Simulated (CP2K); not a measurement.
**CH5F2SbSi (SMILES [F][Sb]([F])[CH2][SiH3]): PM6**

Aim: the vertical electron affinity of CH5F2SbSi at PM6, from 2 runs. 

Program for the calculation: CP2K 2026.2.

2 further runs of the same task are left out: 2 set aside as unsound or not needed.

## (1) The molecule

The species is CH5F2SbSi (10 atoms), meant as a singlet with charge 0. SMILES: `[F][Sb]([F])[CH2][SiH3]`. Geometry: a rough force-field guess. This is one conformer, not always the lowest.

Bond lengths: F1–Sb2 1.980 Å, Sb2–F3 1.974 Å, Sb2–C4 2.192 Å, C4–Si5 1.909 Å, C4–H6 1.038 Å, C4–H7 1.128 Å, Si5–H8 1.431 Å, Si5–H9 1.459 Å, Si5–H10 1.447 Å. Some angles: F1–Sb2–F3 90.2°, F1–Sb2–C4 92.1°, F3–Sb2–C4 91.3°, Sb2–C4–Si5 107.5°, Sb2–C4–H6 110.4°, Sb2–C4–H7 107.2°, Si5–C4–H6 111.3°, Si5–C4–H7 107.4°, C4–Si5–H8 110.8°, C4–Si5–H9 106.2°.

## (2) Energy and forces at PM6

qs.inp

```
&FORCE_EVAL
    METHOD Quickstep
    &DFT
        &QS
            METHOD PM6
            EPS_DEFAULT 1.0E-10
            &SE
                &COULOMB
                    CUTOFF [angstrom] 50
                    RC_RANGE [angstrom] 0
                &END COULOMB
                &EXCHANGE
                    CUTOFF [angstrom] 50
                    RC_RANGE [angstrom] 0
                &END EXCHANGE
            &END SE
        &END QS
        &POISSON
            PERIODIC NONE
            POISSON_SOLVER ANALYTIC
        &END POISSON
        # self-consistent field
        &SCF
            SCF_GUESS ATOMIC
            EPS_SCF 1.0E-07
            MAX_SCF 50
            &OT
                MINIMIZER DIIS
                PRECONDITIONER FULL_SINGLE_INVERSE
            &END OT
            &OUTER_SCF
                EPS_SCF 1.0E-07
                MAX_SCF 5
            &END OUTER_SCF
        &END SCF
        &PRINT
            &MOMENTS
                PERIODIC F
                REFERENCE COM
                MAX_MOMENT 1
            &END MOMENTS
            &MO_CUBES
                NLUMO 1
                NHOMO -1
                WRITE_CUBE F
            &END MO_CUBES
            &HIRSHFELD OFF
            &END HIRSHFELD
        &END PRINT
    &END DFT
    # structure
    &SUBSYS
        &CELL
            ABC 11.7 11.1 13.2
            PERIODIC NONE
        &END CELL
        &COORD
            SCALED T
            F    0.34164530   0.53773423   0.58546591
            Sb   0.47738034   0.64009459   0.56044318
            F    0.53697863   0.60046396   0.69629167
            C    0.57185897   0.48983333   0.49262500
            Si   0.50921795   0.46197748   0.36117045
            H    0.65835470   0.50992342   0.48870076
            H    0.55373077   0.40736486   0.53996591
            H    0.38928632   0.43804054   0.36740530
            H    0.52814103   0.57242793   0.30370833
            H    0.56919231   0.35990541   0.31842045
        &END COORD
    &END SUBSYS
    &PRINT
        &FORCES ON
        &END FORCES
    &END PRINT
&END FORCE_EVAL

&GLOBAL
    PROJECT_NAME qs
    RUN_TYPE ENERGY_FORCE
    PRINT_LEVEL MEDIUM
&END GLOBAL
```

Run with:

```console
OMP_NUM_THREADS=1 cp2k.psmp qs.inp > qs.out
```

Log:

```text
CP2K| version string:                                       CP2K version 2026.2
[...]
 GLOBAL| Method name                                                        CP2K
[...]
 GLOBAL| Run type                                                   ENERGY_FORCE
[...]
                             - Atoms:                                         10
[...]
                             - Spherical basis functions:                     35
[...]
 Number of electrons:                                                         32
[...]
     1 OT DIIS     0.80E-01    0.0     0.29218437       -42.9115998023 -4.29E+01
[...]
    16 OT DIIS     0.80E-01    0.0     0.00000006       -48.9809916462 -2.78E-12
  *** SCF run converged in    16 steps ***
  Core-core repulsion energy [eV]:                           2045.73293698318548
  Core Hamiltonian energy [eV]:                             -2238.95280912536009
  Two-electron integral energy [eV]:                        -2279.24138643587139
  Electronic energy [eV]:                                   -3378.57350234329533
  Total energy [eV]:                                        -1332.84056536011030
  Atomic reference energy [eV]:                              1327.48493337196373
  Heat of formation [kcal/mol]:                              -123.50381741788617
[...]
 SE_DIPOLE| Moment [Debye]         -1.54038494      -1.74675006       3.66578732
 SE_DIPOLE| Derivative [a.u.]       0.00000000       0.00000000       0.00000000
 *** WARNING in qs_scf_post_se.F:140 :: Printing of MO cube files not ***
 *** implemented for Semi-Empirical method.                           ***
 ENERGY| Total FORCE_EVAL ( QS ) energy [hartree]            -48.980991646221923
 FORCES| Atomic forces [hartree/bohr]
 FORCES|   Atom     x               y               z               |f|
 FORCES|      1 -8.50498571E-03 -8.47584158E-05 -1.50412113E-05   8.50542134E-03
 FORCES|      2  1.10384974E-02 -2.23892361E-02 -1.92507643E-02   3.15232969E-02
 FORCES|      3  3.91536349E-03  3.07380886E-03  9.58145194E-03   1.07973420E-02
 FORCES|      4 -6.62045482E-02  2.00648068E-02 -5.55511569E-03   6.94009941E-02
 FORCES|      5  2.28926773E-02  1.22074994E-02  4.00880114E-02   4.77508782E-02
 FORCES|      6  3.95025642E-02 -4.30804058E-03 -1.32430892E-03   3.97588428E-02
 FORCES|      7  1.09581764E-02 -2.41422152E-03 -4.65688958E-03   1.21489389E-02
 FORCES|      8 -1.70396510E-02 -3.51641218E-03 -1.30566661E-03   1.74476252E-02
 FORCES|      9  4.46515472E-04  4.66321320E-03 -8.77021760E-03   9.94291960E-03
 FORCES|     10  2.99539067E-03 -7.29665944E-03 -8.79145942E-03   1.18111542E-02
 FORCES| Sum    -2.22044605E-16  3.22658567E-16 -1.66533454E-16
 FORCES| Total atomic force                                       4.25612204E-16
[...]
```

Wall time 0.58 s (1 thread of Arm Neoverse V2, shared host).

## (3) The doublet anion at the same level

calc.inp

```
&GLOBAL
  PROJECT calc
  RUN_TYPE ENERGY_FORCE
  PRINT_LEVEL MEDIUM
&END GLOBAL

&FORCE_EVAL
  METHOD QS
  &DFT
    CHARGE -1
    MULTIPLICITY 2
    SPIN_POLARIZED T
    &QS
      METHOD PM6
      EPS_DEFAULT 1.0E-10
      &SE
        &COULOMB
          CUTOFF [angstrom] 50
          RC_RANGE [angstrom] 0
        &END COULOMB
        &EXCHANGE
          CUTOFF [angstrom] 50
          RC_RANGE [angstrom] 0
        &END EXCHANGE
      &END SE
    &END QS
    &POISSON
      PERIODIC NONE
      POISSON_SOLVER ANALYTIC
    &END POISSON
    &SCF
      SCF_GUESS ATOMIC
      EPS_SCF 1.0E-07
      MAX_SCF 40
      &OT
        MINIMIZER DIIS
        PRECONDITIONER FULL_SINGLE_INVERSE
      &END OT
      &OUTER_SCF
        EPS_SCF 1.0E-07
        MAX_SCF 5
      &END OUTER_SCF
    &END SCF
    &PRINT
      &MOMENTS
        PERIODIC F
        REFERENCE COM
        MAX_MOMENT 1
      &END MOMENTS
      &MO_CUBES
        NLUMO 3
        NHOMO -1
        WRITE_CUBE F
      &END MO_CUBES
      &HIRSHFELD OFF
      &END HIRSHFELD
    &END PRINT
  &END DFT
  &SUBSYS
    &CELL
      ABC 11.7 11.1 13.2
      PERIODIC NONE
    &END CELL
    &COORD
      SCALED T
      F    0.34164530   0.53773423   0.58546591
      Sb   0.47738034   0.64009459   0.56044318
      F    0.53697863   0.60046396   0.69629167
      C    0.57185897   0.48983333   0.49262500
      Si   0.50921795   0.46197748   0.36117045
      H    0.65835470   0.50992342   0.48870076
      H    0.55373077   0.40736486   0.53996591
      H    0.38928632   0.43804054   0.36740530
      H    0.52814103   0.57242793   0.30370833
      H    0.56919231   0.35990541   0.31842045
    &END COORD
  &END SUBSYS
  &PRINT
    &FORCES ON
    &END FORCES
  &END PRINT
&END FORCE_EVAL
```

Run with:

```console
OMP_NUM_THREADS=1 cp2k.psmp -i calc.inp > calc.out 2>&1
```

Log:

```text
CP2K| version string:                                       CP2K version 2026.2
[...]
 GLOBAL| Method name                                                        CP2K
[...]
 GLOBAL| Run type                                                   ENERGY_FORCE
[...]
                             - Atoms:                                         10
[...]
                             - Spherical basis functions:                     35
[...]
 Number of electrons:                                                         17
[...]
     1 OT DIIS     0.80E-01    0.0     0.13853228       -43.1203291564 -4.31E+01
[...]
     6 OT DIIS     0.80E-01    0.0     0.00000009       -49.0221620956 -2.16E-11
  *** SCF run converged in     6 steps ***
  Core-core repulsion energy [eV]:                           2045.73293698318548
  Core Hamiltonian energy [eV]:                             -2288.39307908792034
  Two-electron integral energy [eV]:                        -2182.60145631593196
  Electronic energy [eV]:                                   -3379.69380724588655
  Total energy [eV]:                                        -1333.96087026270106
  Atomic reference energy [eV]:                              1327.48493337196373
  Heat of formation [kcal/mol]:                              -149.33866425728323
[...]
 SE_DIPOLE| Moment [Debye]         -1.51091642      -2.00082322       4.34941162
 SE_DIPOLE| Derivative [a.u.]       0.00000000       0.00000000       0.00000000
 *** WARNING in qs_scf_post_se.F:140 :: Printing of MO cube files not ***
 *** implemented for Semi-Empirical method.                           ***
 ENERGY| Total FORCE_EVAL ( QS ) energy [hartree]            -49.022162095650025
 FORCES| Atomic forces [hartree/bohr]
 FORCES|   Atom     x               y               z               |f|
 FORCES|      1 -2.72660004E-02 -1.88477148E-02  1.55006718E-02   3.65915559E-02
 FORCES|      2  1.44554613E-02  2.73776414E-02 -5.63046344E-02   6.42550190E-02
 FORCES|      3  5.05731947E-03 -1.08842637E-02  3.83034015E-02   4.01396842E-02
 FORCES|      4 -4.32257650E-02 -1.52912744E-02 -3.44101939E-02   5.73267065E-02
 FORCES|      5  2.25218677E-02  2.59734231E-02  6.89048579E-02   7.70047575E-02
 FORCES|      6  3.47830686E-02 -1.45470184E-03  2.55152268E-03   3.49068515E-02
 FORCES|      7  8.08133095E-03  4.44039232E-03 -3.00295027E-03   9.69756176E-03
 FORCES|      8 -1.77089865E-02 -6.77055739E-03 -6.49827390E-03   2.00418616E-02
 FORCES|      9  8.79839259E-04  2.88590470E-03 -1.36615403E-02   1.39907200E-02
 FORCES|     10  2.42186474E-03 -7.42884932E-03 -1.13828612E-02   1.38066202E-02
 FORCES| Sum    -3.19189120E-16  9.61036806E-16 -6.24500451E-16
 FORCES| Total atomic force                                       1.18973705E-15
[...]
```

Wall time 1.7 s (1 thread of Arm Neoverse V2, shared host).

## (4) Summary of results

Level: PM6.

```
                                                    quantity            value
                             singlet CH5F2SbSi: total energy     -48.98099 Eh
                            singlet CH5F2SbSi: dipole moment           4.34 D
singlet CH5F2SbSi: heat of formation at this unrelaxed shape  -123.5 kcal/mol
                 singlet CH5F2SbSi: largest force on an atom       3.569 eV/Å
                                 doublet anion: total energy     -49.02216 Eh
    doublet anion: heat of formation at this unrelaxed shape  -149.3 kcal/mol
                     doublet anion: largest force on an atom       3.960 eV/Å
           vertical electron affinity (to the doublet anion)         1.120 eV
```

At fixed nuclei the extra electron is bound by 1.12 eV (26 kcal/mol). The largest force (singlet CH5F2SbSi) is 3.57 eV/Å: the shape isn't a stationary point for this species at this level. A minimal valence basis can't be trusted even for the sign of an electron affinity.
